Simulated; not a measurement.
# NiGeO3: one candidate of a structure search, part 2 of 2

Aim: relax a trial structure of NiGeO3 and see where it ends.

DFT PBE, scalar-relativistic, plane waves, PAW. Earlier steps stand in the parts before.

## (4) Final relaxation

The end of the coarse run is made exact in the group found at a tolerance of 0.06 Å and reduced to its primitive cell.

input.yaml

```yaml
crystal:
  lattice:
    - [3.714099569, 0.0, 0.0]
    - [0.0, 3.714099569, 0.0]
    - [0.0, 0.0, 3.714099569]
  atoms:
    - { symbol: Ni, position: [0.5, 0.5, 0.5], spin: 1.61 }
    - { symbol: Ge, position: [0.0, 0.0, 0.0] }
    - { symbol: O, position: [0.0, 0.0, 0.5], spin: 0.19 }
    - { symbol: O, position: [0.5, 0.0, 0.0], spin: 0.19 }
    - { symbol: O, position: [0.0, 0.5, 0.0], spin: 0.19 }
basis:
  ecutwfc: 420
kpoints:
  mp_grid: { grid: [10, 10, 10] }
hamiltonian:
  xc: pbe
scf:
  occupations: { method: gaussian, width: 0.1 }
output:
  forces: true
  stress: true
  eigenvalues: true
  populations: true
magnetization:
  spin_polarized: true
relax:
  adjacent_minimum: "off"
  f_tol: 0.01
  max_steps: 80
  cell: { stress_tol: 0.05 }
```

Command:

```console
> dft run input.yaml --threads 1 --pin off --max-ram 2560MiB --backend cpu --events-out ev --progress --plain --runs-dir out
```

What it wrote:

```text
Warning: RAYON_NUM_THREADS=1 ignored (pool sized by the plan → 1); use --threads N
Engine: dft, x86_64-unknown-linux-gnu
Pseudopotentials: kind: paw
Pseudopotential: Ni, paw, valence charge 18, recommended cutoff 420 eV (normal), Ni.paw
Pseudopotential: Ge, paw, valence charge 14, recommended cutoff 420 eV (normal), Ge.paw
Pseudopotential: O, paw, valence charge 6, recommended cutoff 420 eV (normal), O.paw
Functional definition: PBE
  parameter kappa = 0.804
  parameter beta = 0.06672455060314922
  exchange = pbe_x(kappa = kappa, mu = beta*pi^2/3)
  correlation = pbe_c(beta = beta)
Crystal: 5 atoms, lattice volume = 51.234 Å³
Basis set: ecut = 420 eV, 1021 PW (Γ), exchange–correlation on 50×50×50 points (8 copies of the dense FFT grid, shifted against one another)
Bands: 32, of which v1, the nominal top of the filled ones, is band 25 counted from 1 (24 counted from 0)
Symmetry: 48 space group operations
Space group: Pm-3m (ITA 221), of the structure as read, at distance tolerance 3.7e-5 Å
Magnetic group: BNS 221.92 (UNI 1594), of the structure as read, at distance tolerance 3.7e-5 Å
k-points: 56 of 1000
Non-local potential: Ni, projectors of the file, l = 0: 3, l = 1: 2, l = 2: 3, l = 3: 1
Non-local potential: Ge, projectors of the file, l = 0: 2, l = 1: 2, l = 2: 3, l = 3: 1
Non-local potential: O, projectors of the file, l = 0: 2, l = 1: 2, l = 2: 1
PAW form: soft (Blöchl's): semilocal exchange-correlation on the pseudo side does not see the compensation charge
PAW one-centre angular grid: Ni, 590 points (default); XC on 64 Gauss nodes
PAW one-centre angular grid: Ge, 590 points (default); XC on 64 Gauss nodes
PAW one-centre angular grid: O, 110 points (default); XC on 64 Gauss nodes
Initial density: superposition of atomic densities (chi_scale 0.1, normalization cell, long waves kept (reshape's long-wave potential 0.04 eV rms))
Starting moments: Σ|m| = 2.18 μB on 4 of 5 sites
Initial wavefunctions: pseudopotential atomic-orbital guess
Functional: x = pbe(κ = 0.804, μ = 0.2195149727645171), c = pbe(β = 0.06672455060314922)
SCF iter   1: F=—  HF=-11829.636420 eV  |F-HF|=—  |Δ(HF+E_count)|=         —  Δρ=2.21e-1 (↑8.80e-2 ↓2.21e-1)  dr2=3.92e1  dr2_m=2.26e0  M=1.377 μB ∫|m|=1.395 μB  β_m=0.30  ethr=3.10e-3  ⟨swp⟩=4.4  Hψ=12526  notcnv=0
Mixer restart at iter 1: flushing history
preconditioner: auto → Kerker (q_TF=auto, 2.717 Å⁻¹)  [metal: Δε(μ)=0.018 eV  Ē_g=17.093 eV  σ=0.100 eV  W_gap=0.10  n_scr=18 (ndim 8)  ℏωp=33.6 eV  f_vac=0.000  D(μ)=5.25/eV (n_scr^D=80)]
spin=Collinear: Kerker preconditioning applied to the charge; magnetization (m = ρ↑ − ρ↓) channel mixes plain (no charge-response kernel on spin).
SCF iter   2: F=—  HF=-11828.597769 eV  |F-HF|=—  |Δ(HF+E_count)|=    1.04e0  Δρ=4.67e-2 (↑3.41e-2 ↓4.67e-2)  dr2=3.71e0  dr2_m=1.23e-1  M=1.991 μB ∫|m|=2.022 μB  β_m=0.33  ethr=3.10e-3  ⟨swp⟩=3.0  Hψ=9113  notcnv=0  defer=163
SCF iter   3: F=—  HF=-11830.150963 eV  |F-HF|=—  |Δ(HF+E_count)|=    1.55e0  Δρ=2.67e-2 (↑2.67e-2 ↓2.43e-2)  dr2=1.44e0  dr2_m=2.76e-2  M=2.000 μB ∫|m|=2.056 μB  β_m=0.53  ethr=3.10e-3  ⟨swp⟩=2.0  Hψ=4987  notcnv=0  defer=163
SCF iter   4: F=—  HF=-11831.916852 eV  |F-HF|=—  |Δ(HF+E_count)|=    1.77e0  Δρ=3.62e-2 (↑9.11e-3 ↓3.62e-2)  dr2=4.84e-1  dr2_m=1.29e-1  M=2.000 μB ∫|m|=2.104 μB  β_m=0.76  ethr=2.89e-3  ⟨swp⟩=2.3  Hψ=5886  notcnv=0  defer=169
SCF iter   5: F=—  HF=-11832.237262 eV  |F-HF|=—  |Δ(HF+E_count)|=   3.20e-1  Δρ=2.20e-2 (↑6.64e-3 ↓2.20e-2)  dr2=2.54e-1  dr2_m=5.20e-2  M=2.000 μB ∫|m|=2.080 μB  β_m=0.86  ethr=9.68e-4  ⟨swp⟩=2.0  Hψ=5552  notcnv=0  defer=166
SCF iter   6: F=—  HF=-11832.334827 eV  |F-HF|=—  |Δ(HF+E_count)|=         —  Δρ=4.86e-3 (↑3.89e-3 ↓4.86e-3)  dr2=2.52e-2  dr2_m=4.17e-3  M=2.000 μB ∫|m|=2.064 μB  β_m=0.86  ethr=5.08e-4  ⟨swp⟩=2.1  Hψ=6369  notcnv=0  defer=166
Mixer restart at iter 6: flushing history
SCF iter   7: F=—  HF=-11832.335984 eV  |F-HF|=—  |Δ(HF+E_count)|=   1.16e-3  Δρ=4.89e-3 (↑3.19e-3 ↓4.89e-3)  dr2=1.38e-2  dr2_m=9.03e-4  M=2.000 μB ∫|m|=2.065 μB  β_m=0.79  ethr=5.04e-5  ⟨swp⟩=2.0  Hψ=7437  notcnv=0  defer=162
SCF iter   8: F=—  HF=-11832.335343 eV  |F-HF|=—  |Δ(HF+E_count)|=   6.41e-4  Δρ=3.35e-3 (↑1.53e-3 ↓3.35e-3)  dr2=1.04e-2  dr2_m=5.04e-4  M=2.000 μB ∫|m|=2.067 μB  β_m=0.69  ethr=2.75e-5  ⟨swp⟩=2.0  Hψ=6815  notcnv=0  defer=162
SCF iter   9: F=—  HF=-11832.332925 eV  |F-HF|=—  |Δ(HF+E_count)|=   2.42e-3  Δρ=9.77e-4 (↑5.02e-4 ↓9.77e-4)  dr2=6.49e-4  dr2_m=1.00e-4  M=2.000 μB ∫|m|=2.067 μB  β_m=0.64  ethr=2.08e-5  ⟨swp⟩=2.0  Hψ=4578  notcnv=0  defer=162
SCF iter  10: F=—  HF=-11832.332855 eV  |F-HF|=—  |Δ(HF+E_count)|=   7.05e-5  Δρ=9.46e-4 (↑2.26e-4 ↓9.46e-4)  dr2=3.15e-4  dr2_m=1.10e-4  M=2.000 μB ∫|m|=2.067 μB  β_m=0.82  ethr=1.30e-6  ⟨swp⟩=2.0  Hψ=5449  notcnv=0  defer=162
SCF iter  11: F=—  HF=-11832.332974 eV  |F-HF|=—  |Δ(HF+E_count)|=   1.20e-4  Δρ=5.99e-4 (↑1.34e-4 ↓5.99e-4)  dr2=1.94e-4  dr2_m=2.91e-5  M=2.000 μB ∫|m|=2.068 μB  β_m=0.89  ethr=6.29e-7  ⟨swp⟩=2.0  Hψ=4157  notcnv=0  defer=162
SCF iter  12: F=—  HF=-11832.332963 eV  |F-HF|=—  |Δ(HF+E_count)|=   1.09e-5  Δρ=5.68e-5 (↑5.68e-5 ↓2.67e-5)  dr2=2.97e-6  dr2_m=1.86e-7  M=2.000 μB ∫|m|=2.068 μB  β_m=0.86  ethr=3.88e-7  ⟨swp⟩=2.2  Hψ=4876  notcnv=0  defer=162
SCF iter  13: F=—  HF=-11832.333202 eV  |F-HF|=—  |Δ(HF+E_count)|=   2.39e-4  Δρ=6.49e-5 (↑2.17e-5 ↓6.49e-5)  dr2=2.71e-6  dr2_m=2.80e-7  M=2.000 μB ∫|m|=2.068 μB  β_m=0.93  ethr=5.94e-9  ⟨swp⟩=2.0  Hψ=6390  notcnv=0  defer=162
SCF iter  14: F=—  HF=-11832.333202 eV  |F-HF|=—  |Δ(HF+E_count)|=   2.14e-9  Δρ=1.54e-5 (↑8.25e-6 ↓1.54e-5)  dr2=2.39e-7  dr2_m=1.17e-8  M=2.000 μB ∫|m|=2.068 μB  β_m=0.91  ethr=5.43e-9  ⟨swp⟩=2.0  Hψ=4027  notcnv=0  defer=162
SCF iter  15: F=—  HF=-11832.333202 eV  |F-HF|=—  |Δ(HF+E_count)|=   3.12e-8  Δρ=2.59e-6 (↑2.32e-6 ↓2.59e-6)  dr2=1.13e-8  dr2_m=1.60e-10  M=2.000 μB ∫|m|=2.068 μB  β_m=0.95  ethr=4.78e-10  ⟨swp⟩=2.6  Hψ=5066  notcnv=0  defer=162
SCF iter  16: F=-11832.333202 eV  HF=-11832.333202 eV  |F-HF|=8.91e-11  |Δ(HF+E_count)|=  7.91e-10  Δρ=4.37e-7 (↑3.06e-7 ↓4.37e-7)  dr2=2.33e-10  dr2_m=1.28e-11  M=2.000 μB ∫|m|=2.068 μB  ethr=2.27e-11  ⟨swp⟩=7.8  Hψ=13901  notcnv=0
SCF 1 converged in 16 iterations: F = -11832.333202 eV  dr2 = 2.33e-10
relax step   1: F+E_penalty+E_count = -11832.33320216 eV  Δ(F+E_penalty+E_count) = +0.000e0 eV  max|allowed force component| = 1.607e-28 eV/Å  Δτ_max = 0.0000 Å  P = +0.125 GPa  Ω = 51.234 Å³  (16 SCF iters, dr2 threshold 1.00e-7 eV, accepted)
[... 13 lines left out ...]
relax step   2: F+E_penalty+E_count = -11832.33311582 eV  Δ(F+E_penalty+E_count) = +8.634e-5 eV  max|allowed force component| = 5.377e-29 eV/Å  Δτ_max = 0.0000 Å  P = +0.048 GPa  Ω = 51.255 Å³  energy of the carried Pulay correction = -9.729e-5 eV  (6 SCF iters, dr2 threshold 3.91e-8 eV, accepted)
[... 11 lines left out ...]
relax step   3: F+E_penalty+E_count = -11832.33316995 eV  Δ(F+E_penalty+E_count) = -5.413e-5 eV  max|allowed force component| = 8.312e-29 eV/Å  Δτ_max = 0.0000 Å  P = +0.051 GPa  Ω = 51.255 Å³  stress off target by 5.10e-2 GPa  SCF on the basis re-selected at this cell (its energy is not comparable with the rows above)  (7 SCF iters)
[... 11 lines left out ...]
relax step   4: F+E_penalty+E_count = -11832.33310747 eV  Δ(F+E_penalty+E_count) = +6.249e-5 eV  max|allowed force component| = 1.253e-29 eV/Å  Δτ_max = 0.0000 Å  P = +0.001 GPa  Ω = 51.268 Å³  energy of the carried Pulay correction = -6.467e-5 eV  (6 SCF iters, dr2 threshold 6.50e-9 eV, accepted)
[... 12 lines left out ...]
relax step   5: F+E_penalty+E_count = -11832.33318100 eV  Δ(F+E_penalty+E_count) = -7.353e-5 eV  max|allowed force component| = 1.011e-29 eV/Å  Δτ_max = 0.0000 Å  P = +0.002 GPa  Ω = 51.268 Å³  stress off target by 1.88e-3 GPa  SCF on the basis re-selected at this cell (its energy is not comparable with the rows above)  (9 SCF iters)
basis re-selected at this cell: Δ(F+E_penalty+E_count) = -7.353e-5 eV, ΔP = +0.001 GPa vs the last step (what re-selecting the basis moved, of the pressure what is left beyond the Pulay correction that the steps carried, after the strain that the cell walked since its last selection, with what the two solves' SCF thresholds leave and, on support functions, any second-order correction that the steps lacked; it is no measure of the basis error at this ecutwfc). This SCF's stress stands 1.88e-3 GPa from its target on what of the cell is left free (relax.cell.stress_tol is 5.00e-2 GPa) and its largest allowed force component is 1.01e-29 eV/Å (relax.f_tol is 1.00e-2 eV/Å): within both
SCF converged after 9 iterations
Magnetization: 2.0000 μB (26.0000 up, 24.0000 down)
Absolute magnetization: 2.0680 μB (∫|ρ↑−ρ↓|, with the PAW one-centre terms)
Spin contamination: 0.0037 ħ² per cell (⟨S²⟩ above its minimum at these occupations)
Per-site moments (μB) at R_I (Å): [(1.4641336873472581, 1.0835721733632904), (-0.004024387168069352, 0.7662012316902278), (0.16942485106397434, 0.7662012316902278), (0.16942485106397384, 0.7662012316902278), (0.16942485106397445, 0.7662012316902278)]
Free energy (F): -11832.333181 eV
Harris-Foulkes:  -11832.333181 eV  (|F-HF|=0.00e0)
Internal energy: -11832.314190 eV  (E = F + TS)
E sigma→0 (E₀):  -11832.323685 eV
Entropy (-TS):   -0.018991 eV (-3.798 meV/atom)
Fermi energy:    10.283347 eV
--- Per-component energies (eV) ---
  E_band       = -507.553402
  E_kinetic    = 915.311637
  E_local      = -7074.223086  (includes V_loc(G=0)·N_el)
  E_nonlocal   = 1223.734799
  E_hartree    = 2927.665881
  E_xc         = -374.857794
  E_vxc        = -447.839463  (∫ρ·V_xc dr)
  E_paw        = -4144.159658  (= ΣΔE_a)
  E_vpaw       = -979.876957  (= ΣTr[D̂ρ^β])
  E_aug_tail   = 0.007842  (compensation charges beyond the density's cutoff)
  E_ewald      = -5305.793810
  E_smearing   = -0.018991  (= −TS)
  E_closure    = 0.000000  (closes the sum)
  Σ components = -11832.333181   (vs F -11832.333181, Δ=0.00e0)
--- Forces (eV/Å), atoms counted from 1 ---
  atom   1  Ni    -0.00000000     0.00000000     0.00000000
  atom   2  Ge     0.00000000    -0.00000000    -0.00000000
  atom   3  O      0.00000000     0.00000000    -0.00000000
  atom   4  O     -0.00000000    -0.00000000    -0.00000000
  atom   5  O     -0.00000000     0.00000000     0.00000000
  max |Σ_I F_I| component: 1.26e-29 eV/Å
--- Stress (GPa, compression-positive) ---
        0.001875      -0.000000       0.000000
        0.000000       0.001875       0.000000
        0.000000       0.000000       0.001875
  P = ⅓ Tr σ = 0.0019 GPa (0.019 kbar)
--- Band table (eV; the first three rows and the last of 112) ---
  k-point 0 ↑: bands = ["-93.5883", "-53.9896", "-53.9896", "-53.9896", "-14.5480", "-14.5480", "-14.1466", "-14.1466", "-14.1466", "-10.3230", "-6.3617", "-6.3617", "2.9953", "2.9953", "2.9953", "8.0617", "8.0617", "8.0617", "8.3764", "8.3764", "8.3798", "8.3798", "8.3798", "8.3924", "8.3924", "8.3924", "10.9431", "11.5365", "22.3111", "22.3111", "22.3111", "22.5599"]
[... 3 lines left out ...]
--- Relaxed structure (3 steps of the walk, 3 accepted, 2 SCFs on fresh bases) ---
  F+E_penalty+E_count = -11832.33318100 eV   max|allowed force component| = 1.011e-29 eV/Å   (the final SCF, on the basis selected at the relaxed cell)
  cell:  # Å, volume = 51.2680 Å³
    - [3.7149150627404985, 9.62964972193618e-35, 3.209883240645393e-35]
    - [9.62964972193618e-35, 3.7149150627404985, 3.3101920919155616e-35]
    - [3.209883240645393e-35, 3.3101920919155616e-35, 3.7149150627404985]
  atoms:
    - { symbol: Ni, position: [0.5, 0.5, 0.5] }
    - { symbol: Ge, position: [-9.452653946826339e-38, -5.696912018302609e-39, 1.6879739152863728e-38] }
    - { symbol: O, position: [6.751895794769032e-39, 6.329902157268404e-40, 0.5] }
    - { symbol: O, position: [0.5, 6.329902116722564e-40, 6.329902195587164e-39] }
    - { symbol: O, position: [6.751895794767695e-39, 0.5, 6.3299021916582e-39] }
--- Löwdin populations: 5 sites ---
  site symbol       q [e]    m [muB]
     0     Ni     16.8753     1.4378
     1     Ge     12.5656    -0.0227
     2      O      6.7734     0.1998
     3      O      6.7734     0.1998
     4      O      6.7734     0.1998
  spilling = 0.004775 (of n_electrons = 50.000000)
```

Run time: 49 s. Hardware: 1 thread of Intel Xeon Platinum 8375C at 2.90GHz (Ice Lake), shared host; peak memory 0.52 GiB.

Relaxation path:

```csv
step,E - E(step 1) (eV/cell),largest force component (eV/Å),pressure (GPa),volume (Å³)
1,0.0000,0.0000,0.13,51.23
2,0.0001,0.0000,0.05,51.25
3,0.0000,0.0000,0.05,51.25
4,0.0001,0.0000,0.00,51.27
5,0.0000,0.0000,0.00,51.27
```

Step 1 is the start. Steps 3, 5 each repeat the geometry before them on a plane-wave basis chosen anew, so the energy can jump there without any move.

|  | before | after | change |
| --- | --- | --- | --- |
| a (Å) | 3.714 | 3.715 | 0.0 % |
| b (Å) | 3.714 | 3.715 | 0.0 % |
| c (Å) | 3.714 | 3.715 | 0.0 % |
| volume (Å³/atom) | 10.25 | 10.25 | +0.1 % |
| shortest distance (Å) | 1.857 | 1.857 | 0.0 % |
| space group (0.01 Å) | Pm-3m | Pm-3m | same |

Forces and stress were held to the start's 48 operations: a distortion of lower symmetry was not tested.

Per atom:

```csv
atom,moment in the atom's sphere (μB),Löwdin electrons
Ni1,1.46,16.88
Ge2,0.00,12.57
O3,0.17,6.77
O4,0.17,6.77
O5,0.17,6.77
```

The Löwdin counts miss 0.24 of the 50 electrons, which the atomic orbitals do not span, so they are no charges.

## (5) Results

The summary covers parts 1 to 2. Changes of volume or cell count from the first structure of part 1.

| quantity | value |
| --- | --- |
| symmetry at the end (tolerance 0.05 Å) | space group Pm-3m (No. 221) |
| conventional cell | a = 3.715 Å, b = 3.715 Å, c = 3.715 Å, α = 90.00°, β = 90.00°, γ = 90.00° |
| volume | 10.25 Å³/atom |
| energy over the elements (uncorrected; H, N, O, F and Cl as molecules) | -0.54 eV/atom |
| gap on the mesh | none (metal) |
| total moment | 2.00 μB/cell |

**Reading.** The symmetry goes from space group P4/mmm (No. 123) to space group Pm-3m (No. 221), and the volume per atom grows by 11.1 % from the first guess. It lies below the elements, which doesn't yet make it stable: competing phases were not computed in this session. No finished test with a distortion of lower symmetry is shown, so the end may be a saddle point. With one magnetic atom in the cell only ferromagnetic order fits, and no U was applied, so an antiferromagnetic state was not tested. Without a U such compounds often come out metallic though many are antiferromagnetic insulators. Other magnetic orders were not searched.
